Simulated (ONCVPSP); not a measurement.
# An ONCV potential for tellurium, from input to tests

Do these settings give a usable potential? It is generated, then checked for transferability, scattering, ghosts and hardness.

Program: ONCVPSP 4.0.1.1 (patched build). Reference atom: LDA (Perdew-Wang 92), scalar-relativistic, spherical and spin-unpolarised. All values are calculated.

**1. The atom and the settings**

The settings as typed:

* element: tellurium (Te, Z = 52)
* type: optimised norm-conserving Vanderbilt (ONCV)
* frozen core: [Kr] 4d10
* valence charge: 6
* reference configuration: 5s2 5p4
* partial waves: 5s: rc 1.40 bohr, ncon 3, nbas 7, qcut 3.6 1/bohr, 2 projectors, debl 3.2 Ha; 5p: rc 2.10 bohr, ncon 4, nbas 8, qcut 3.1 1/bohr, 1 projector
* local potential: polynomial inside 1.05 bohr (lpopt 5, dvloc0 0 Ha)
* core correction: polynomial model core, fcfact 0.25

An earlier all-electron run gives the scale for the radii.

All-electron outer shells of the reference configuration (LDA (PZ), scalar-relativistic, ld1.x):

```
shell  level (eV)  outermost node (bohr)  outermost maximum (bohr)
   4p     -114.19                   0.38                      0.74
   4d      -41.70                   0.36                      0.81
   5s      -15.36                   0.91                      1.77
   5p       -6.12                   1.00                      2.17
```

**2. Generating the potential**

File Te.dat:

```
# ATOM AND REFERENCE CONFIGURATION
# atsym  z   nc   nv     iexc    psfile
  Te 52.00    9    2  -001012      upf
#
#   n    l    f
    1    0    2.00
    2    0    2.00
    2    1    6.00
    3    0    2.00
    3    1    6.00
    3    2   10.00
    4    0    2.00
    4    1    6.00
    4    2   10.00
    5    0    2.00
    5    1    4.00
#
# PSEUDOPOTENTIAL AND OPTIMIZATION
# lmax
    1
#
#   l,   rc,      ep,       ncon, nbas, qcut
    0    1.40    0.00    3    7    3.60
    1    2.10    0.00    4    8    3.10
#
# LOCAL POTENTIAL
# lloc, lpopt,  rc(5),   dvloc0
    4    5    1.05    0.00
#
# VANDERBILT-KLEINMAN-BYLANDER PROJECTORs
# l, nproj, debl
    0    2    3.20
    1    1    3.30
#
# MODEL CORE CHARGE
# icmod, fcfact, rcfact
    1    0.25    0.00
#
# LOG DERIVATIVE ANALYSIS
# epsh1, epsh2, depsh
   -2.00    5.00    0.02
#
# OUTPUT GRID
# rlmax, drl
    6.00    0.01
#
# TEST CONFIGURATIONS
# ncnf
    4
# nvcnf
#   n    l    f
    2
    5    0    2.00
    5    1    3.00
#
    2
    5    0    2.00
    5    1    2.00
#
    2
    5    0    2.00
    5    1    1.00
#
    2
    5    0    0.00
    5    1    6.00
#
```

Launch:

```
$ oncvpsp.x < Te.dat > Te.out
```

What the program wrote to Te.out (without the consistency checks and plot data):

```text
ONCVPSP  (Optimized Norm-Conservinng Vanderbilt PSeudopotential)
scalar-relativistic version 4.0.1.1, modified

#   n    l    f        energy (Ha)
    1    0    2.00    -1.1610376E+03
    2    0    2.00    -1.7808037E+02
    2    1    6.00    -1.5995325E+02
    3    0    2.00    -3.5419676E+01
    3    1    6.00    -2.9526763E+01
    3    2   10.00    -2.0590506E+01
    4    0    2.00    -6.0267154E+00
    4    1    6.00    -4.1966587E+00
    4    2   10.00    -1.5324685E+00
    5    0    2.00    -5.6438189E-01
    5    1    4.00    -2.2457914E-01

Reference configufation results
  iterations    25
  all-electron total energy (Ha)   -6.78884863D+03

Begin loop to  construct optimized pseudo wave functions
and semi-local pseudopoentials for all angular momenta

   Wellstate for l =  0  n =  7
     eigenvalue =   2.6356
     asymptotic potential =   3.1356
     half-point radius =  3.3906

Calculating optimized projector #   1

 for l=   0

    Fraction of norm inside rc  0.148863
    Optimizing pswf for qcut=   3.61 a_B^-1,  ecut=   6.50 Ha
    Residual kinetic energy error=  1.41D-02 Ha

    Energy error per electron        Cutoff
         Ha          eV             Ha
         0.01000     0.27211       15.19
         0.00100     0.02721       76.93
         0.00010     0.00272       90.97
         0.00001     0.00027      152.09

Calculating optimized projector #   2

 for l=   0

    Fraction of norm inside rc  0.075496
    Optimizing pswf for qcut=   3.61 a_B^-1,  ecut=   6.50 Ha
    Residual kinetic energy error=  7.88D-02 Ha

    Energy error per electron        Cutoff
         Ha          eV             Ha
         0.01000     0.27211        8.53
         0.00100     0.02721       11.60
         0.00010     0.00272      103.81
         0.00001     0.00027      127.02

Calculating optimized projector #   1

 for l=   1

    Fraction of norm inside rc  0.323246
    Optimizing pswf for qcut=   3.10 a_B^-1,  ecut=   4.79 Ha
    Residual kinetic energy error=  3.81D-03 Ha

    Energy error per electron        Cutoff
         Ha          eV             Ha
         0.01000     0.27211        1.96
         0.00100     0.02721       12.31
         0.00010     0.00272       41.28
         0.00001     0.00027       48.04

Construct Vanderbilt / Kleinmman-Bylander projectors

B matrix Hermiticity error, ll=   0
   1   2   -2.4858E-04

  Orthonormal projector coefficients  1.5628E+01  7.4153E+00

Model core correction analysis
  based on d2Exc/dn_idn_j

d2excae - all-electron derivatives

   -1.380947D-02   -8.271838D-03
   -8.272214D-03   -5.203691D-03

d2excps - pseudofunction derivatives with no core correction

   -2.499763D-02   -1.386406D-02
   -1.386633D-02   -8.044698D-03

rms 2nd derivative error    6.996663E-03

Polynomial model core charge

d2excps - pseudofunction derivatives with core correction

   -1.484944D-02   -8.812346D-03
   -8.812748D-03   -5.441503D-03

rms 2nd derivative error    6.562028E-04

Pseudoatom total energy   -8.262057

Diagnostic tests using Vanderbilt-Kleinman-Bylander pseudopotentials
  1 or more projectors used as specified by nproj input data

   l    rcore       rmatch      e in        delta e   norm test  slope test

   0   1.4052459   1.4479122  -0.5643819  -0.0000762   0.9999573   1.0002580
run_diag: lschvkbbe ERROR   2   1   0  60  2.63561811E+00  2.32205630E+00
   0   1.4052459   1.4479122   2.6356181  -0.3135618   0.1188833   0.1495323

   1   2.1106442   2.1747279  -0.2245791  -0.0000003   1.0000012   1.0001430

 Testing for bound ghosts
   n   l    E NL Schr. Eq   E Basis Diag.   E Cutoff

       0                       -4.837583    131.02  WARNING - GHOST(-)
   1   0       -0.564458       -0.541633    131.02

       1                       -2.920124     49.54  WARNING - GHOST(-)
   2   1       -0.224579       -0.219519     49.54

 Testing for highly-localized positive-energy ghosts
       l    <radius>/rc     E Basis Diag.   E Cutoff

       0        0.790909       12.153347    131.02  WARNING - GHOST(+)

Test configuration 0

   n   l     f        eae           eps        diff
   1   0  2.0000-1161.03756277
   2   0  2.0000 -178.08037314
   2   1  6.0000 -159.95325207
   3   0  2.0000  -35.41967579
   3   1  6.0000  -29.52676293
   3   2 10.0000  -20.59050611
   4   0  2.0000   -6.02671542
   4   1  6.0000   -4.19665867
   4   2 10.0000   -1.53246850
   5   0  2.0000   -0.56438189   -0.56445805   -7.62D-05
   5   1  4.0000   -0.22457914   -0.22457945   -3.14D-07

    Total energies and differences
      AE_ref= -6.78884863D+03  AE_tst= -6.78884863D+03  dif=  0.00D+00
      PS_ref= -8.26205721D+00  PS_tst= -8.26205721D+00  dif=  1.78D-15
      PSP excitation error= -1.78D-15

Test configuration 1

   n   l     f        eae           eps        diff
   1   0  2.0000-1161.37528791
   2   0  2.0000 -178.41636732
   2   1  6.0000 -160.28946660
   3   0  2.0000  -35.75500096
   3   1  6.0000  -29.86210869
   3   2 10.0000  -20.92583280
   4   0  2.0000   -6.36065536
   4   1  6.0000   -4.53038053
   4   2 10.0000   -1.86502905
   5   0  2.0000   -0.87217032   -0.87277034   -6.00D-04
   5   1  3.0000   -0.51048183   -0.51075591   -2.74D-04

    Total energies and differences
      AE_ref= -6.78884863D+03  AE_tst= -6.78848445D+03  dif=  3.64D-01
      PS_ref= -8.26205721D+00  PS_tst= -7.89768454D+00  dif=  3.64D-01
      PSP excitation error= -1.94D-04

Test configuration 2

   n   l     f        eae           eps        diff
   1   0  2.0000-1161.76547374
   2   0  2.0000 -178.80329704
   2   1  6.0000 -160.67679536
   3   0  2.0000  -36.14057759
   3   1  6.0000  -30.24772134
   3   2 10.0000  -21.31142808
   4   0  2.0000   -6.74328311
   4   1  6.0000   -4.91253189
   4   2 10.0000   -2.24495376
   5   0  2.0000   -1.21529750   -1.21732133   -2.02D-03
   5   1  2.0000   -0.83006381   -0.83133195   -1.27D-03

    Total energies and differences
      AE_ref= -6.78884863D+03  AE_tst= -6.78781678D+03  dif=  1.03D+00
      PS_ref= -8.26205721D+00  PS_tst= -7.22914808D+00  dif=  1.03D+00
      PSP excitation error= -1.06D-03

Test configuration 3

   n   l     f        eae           eps        diff
   1   0  2.0000-1162.19984462
   2   0  2.0000 -179.23271063
   2   1  6.0000 -161.10680634
   3   0  2.0000  -36.56783323
   3   1  6.0000  -30.67503008
   3   2 10.0000  -21.73872791
   4   0  2.0000   -7.16574582
   4   1  6.0000   -5.33420822
   4   2 10.0000   -2.66321378
   5   0  2.0000   -1.58529769   -1.59017545   -4.88D-03
   5   1  1.0000   -1.17541939   -1.17899492   -3.58D-03

    Total energies and differences
      AE_ref= -6.78884863D+03  AE_tst= -6.78681619D+03  dif=  2.03D+00
      PS_ref= -8.26205721D+00  PS_tst= -6.22601137D+00  dif=  2.04D+00
      PSP excitation error= -3.61D-03

Test configuration 4

   n   l     f        eae           eps        diff
   1   0  2.0000-1161.13943858
   2   0  2.0000 -178.18115780
   2   1  6.0000 -160.05354485
   3   0  2.0000  -35.52195914
   3   1  6.0000  -29.62893608
   3   2 10.0000  -20.69256212
   4   0  2.0000   -6.12721937
   4   1  6.0000   -4.29634540
   4   2 10.0000   -1.62827383
   5   1  6.0000   -0.26324061   -0.26354619   -3.06D-04

    Total energies and differences
      AE_ref= -6.78884863D+03  AE_tst= -6.78815328D+03  dif=  6.95D-01
      PS_ref= -8.26205721D+00  PS_tst= -7.56553054D+00  dif=  6.97D-01
      PSP excitation error= -1.18D-03
```

It took 2.7 s on 1 thread of Neoverse-V2, shared host.

Partial waves on a coarse radial grid (AE all-electron, PS pseudo):

| r (bohr) | 5p AE | 5p PS |
| --- | --- | --- |
| 0.105 | -0.0540 | 0.0037 |
| 0.210 | 0.1937 | 0.0141 |
| 0.315 | 0.1145 | 0.0299 |
| 0.420 | -0.0980 | 0.0502 |
| 0.525 | -0.2587 | 0.0755 |
| 0.630 | -0.3150 | 0.1068 |
| 0.735 | -0.2807 | 0.1447 |
| 0.840 | -0.1881 | 0.1884 |
| 0.945 | -0.0665 | 0.2353 |
| 1.050 | 0.0632 | 0.2832 |
| 1.155 | 0.1880 | 0.3310 |
| 1.260 | 0.3007 | 0.3799 |
| 1.365 | 0.3980 | 0.4313 |
| 1.470 | 0.4788 | 0.4853 |
| 1.575 | 0.5438 | 0.5391 |
| 1.680 | 0.5941 | 0.5882 |
| 1.785 | 0.6311 | 0.6279 |
| 1.890 | 0.6567 | 0.6558 |
| 1.995 | 0.6724 | 0.6723 |
| 2.100 | 0.6797 | 0.6797 |
| 2.205 | 0.6800 | 0.6800 |
| 2.310 | 0.6746 | 0.6746 |
| 2.415 | 0.6646 | 0.6646 |
| 2.520 | 0.6508 | 0.6508 |
| 2.625 | 0.6341 | 0.6341 |
| 2.730 | 0.6152 | 0.6152 |

Densities times 4π (e/bohr³); a dash where the program caps the true core:

| r (bohr) | pseudo valence | true core | model core |
| --- | --- | --- | --- |
| 0.105 | 0.03726 | – | 7.874 |
| 0.315 | 0.125 | – | 7.796 |
| 0.525 | 0.2084 | – | 7.406 |
| 0.735 | 0.3675 | – | 6.531 |
| 0.945 | 0.54 | – | 5.203 |
| 1.155 | 0.6651 | – | 3.652 |
| 1.365 | 0.8499 | 3.316 | 2.196 |
| 1.575 | 0.9446 | 1.231 | 1.101 |
| 1.785 | 0.8979 | 0.4657 | 0.4626 |
| 1.995 | 0.7575 | 0.1802 | 0.1802 |
| 2.205 | 0.5934 | 0.0711 | 0.0711 |
| 2.415 | 0.446 | 0.02856 | 0.02856 |
| 2.625 | 0.3268 | 0.01164 | 0.01164 |

**3. The configuration tests of the same run**

Energies count from the reference configuration 5s2 5p4; the error is all-electron less pseudo.

```csv
valence configuration,charge,ΔE all-electron (eV),error AE − PS (meV)
5s2 5p3,+1,9.910,-5.3
5s2 5p2,+2,28.078,-29
5s2 5p1,+3,55.305,-98
5s0 5p6,0,18.921,-32
```

**4. Logarithmic derivatives**

Taken from the files of the generation run. The phase is arctan(r·R′/R) of the radial function R, unwrapped, with energies in Ha. A pole is an energy at which the radial function vanishes at the test radius. The pseudo phase is shifted by a multiple of π to meet the all-electron one at the reference energy. Levels narrower than the energy grid can be missing from the poles. The last column is the largest difference on the grid between −0.5 and +0.5 Ha.

```tsv
channel	radius (bohr)	reference (Ha)	poles AE	poles PS	window around the reference with phases within 0.05 rad (Ha)	largest difference near zero (rad)
s	1.42	-0.56	none	none	the whole range	0.001
p	2.14	-0.22	1.60	1.47	below 2.2	0.003
```

Phases (rad) along the scan:

| E (Ha) | p AE | p PS | s AE | s PS |
| --- | --- | --- | --- | --- |
| -1.98 | 1.179 | 1.179 | 1.026 | 1.030 |
| -1.62 | 1.091 | 1.089 | 0.932 | 0.934 |
| -1.26 | 0.936 | 0.932 | 0.803 | 0.804 |
| -0.90 | 0.610 | 0.605 | 0.622 | 0.622 |
| -0.54 | -0.094 | -0.097 | 0.369 | 0.369 |
| -0.18 | -0.834 | -0.834 | 0.041 | 0.041 |
| 0.18 | -1.187 | -1.189 | -0.314 | -0.314 |
| 0.54 | -1.356 | -1.361 | -0.620 | -0.620 |
| 0.90 | -1.454 | -1.463 | -0.848 | -0.847 |
| 1.26 | -1.521 | -1.535 | -1.008 | -1.008 |
| 1.62 | -1.573 | -1.596 | -1.123 | -1.123 |
| 1.98 | -1.619 | -1.657 | -1.208 | -1.208 |
| 2.34 | -1.664 | -1.732 | -1.272 | -1.272 |
| 2.70 | -1.716 | -1.854 | -1.323 | -1.323 |
| 3.06 | -1.782 | -2.155 | -1.364 | -1.364 |
| 3.42 | -1.884 | -3.297 | -1.397 | -1.397 |
| 3.78 | -2.077 | -4.213 | -1.426 | -1.425 |
| 4.14 | -2.571 | -4.451 | -1.450 | -1.450 |
| 4.50 | -3.593 | -4.551 | -1.472 | -1.471 |
| 4.86 | -4.165 | -4.609 | -1.491 | -1.490 |

**5. Convergence and ghost test**

Read off the output, the cutoffs (Ha) at which the residual kinetic energy of the hardest occupied pseudo-wave falls to 1 and 0.1 mHa per electron: 77 Ha and 91 Ha.

The program's own ghost test: GHOST(-) flagged for s at -131.6 eV, p at -79.5 eV; GHOST(+) flagged for s at 330.7 eV.

Cutoff (Ha) at which the first wave of each channel reaches a given error (Ha per electron):

| error | s | p |
| --- | --- | --- |
| 1.0e-02 | 15.2 | 2.0 |
| 3.2e-03 | 50.7 | 5.1 |
| 1.0e-03 | 76.9 | 12.3 |
| 3.2e-04 | 84.6 | 33.3 |
| 1.0e-04 | 91.0 | 41.3 |
| 3.2e-05 | 115.7 | 45.1 |
| 1.0e-05 | 152.1 | 48.0 |

**6. Summary of results**

| quantity | value |
| --- | --- |
| cutoffs for 1 and 0.1 mHa per electron, occupied waves | 77 Ha and 91 Ha |
| bound ghosts | s at -131.64 eV, p at -79.46 eV |
| GHOST(+) flags | s at 331 eV |
| largest test error (AE − PS) | -98 meV, for 5s2 5p1 |
| largest phase difference near zero energy, channels read | 0.003 rad |
| rms error of d²Exc/dn², without and with the model core | 7.00 and 0.66 mHa |

What this shows: A bound ghost (s, p) makes it unfit for use: electrons can fall into a state that the atom doesn't have. The worst unpolarised test, 5s2 5p1, is off by 98 meV on 55.3 eV; by total energies transferability rates as fair. That test lies far up in energy; among those under 40 eV, nearer to bonding, the largest error is 32 meV. The potential is very hard: the looser tolerance needs 77 Ha. At the looser tolerance the 5s wave is the slowest; 5p needs 12 Ha. Near zero energy the phases of the channels with partial waves agree within 0.003 rad. The program also flags highly localised states, GHOST(+) (s).
